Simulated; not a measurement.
# RbIO3: the cost of one run

Computed with an electronic-structure code (DFT PBE, scalar-relativistic, plane waves, PAW, unless a step names another level, unless a step's input says otherwise).

4 further runs of the same task are left out: 4 set aside as unsound or not needed.

## (1) Starting point

The structure is trigonal, space group R3m (No. 160). The conventional cell has a = 6.483 Å, b = 6.483 Å, c = 8.261 Å, α = 90.00°, β = 90.00°, γ = 120.00°. Rb (site symmetry 3m) is surrounded by 9 O at 3.11 to 3.28 Å. I (site symmetry 3m) has 3 O at 1.84 Å as nearest neighbours. Around O (site symmetry m) lie 1 I at 1.84 Å.

Coordinates:

```
CELL_PARAMETERS angstrom
3.24128 1.87135 2.75353
-3.24128 1.87135 2.75353
0.00000 -3.74271 2.75353
ATOMIC_POSITIONS crystal
Rb 0.03349 0.03349 0.03349
I 0.54089 0.54089 0.54089
O 0.49747 0.93388 0.49747
O 0.93388 0.49747 0.49747
O 0.49747 0.49747 0.93388
```

It came out lowest among 12 distinct ends of the trial cells. At a tolerance of 0.02 Å it has space group R3m (No. 160).

## (2) A stricter relaxation, on the response runs' mesh and smearing

The input, input.yaml:

```yaml
crystal:
  lattice:
    - [3.2412798875, 1.8713538156, 2.7535253688]
    - [-3.2412798875, 1.8713538156, 2.7535253688]
    - [0.0, -3.7427076312, 2.7535253688]
  atoms:
    - { symbol: Rb, position: [0.0334909104, 0.0334909104, 0.0334909104] }
    - { symbol: I, position: [0.5408883451, 0.5408883451, 0.5408883451] }
    - { symbol: O, position: [0.4974665254, 0.9338750274, 0.4974665254] }
    - { symbol: O, position: [0.9338750274, 0.4974665254, 0.4974665254] }
    - { symbol: O, position: [0.4974665254, 0.4974665254, 0.9338750274] }
basis:
  ecutwfc: 420
kpoints:
  mp_grid: { grid: [6, 6, 6] }
hamiltonian:
  xc: pbe
scf:
  occupations: { method: fixed }
output:
  forces: true
  stress: true
  eigenvalues: true
relax:
  adjacent_minimum: "off"
  f_tol: 0.001
  max_steps: 60
  cell: { stress_tol: 0.01 }
```

Run with:

```bash
> dft run input.yaml --threads 3 --pin off --max-ram 7680MiB --backend cpu --events-out ev --progress --plain --runs-dir out
```

**Question.** How long does this run take on 3 threads of Arm Neoverse V2, shared host, and how much memory does it need?

About 13 s, with a peak of 0.39 GiB.
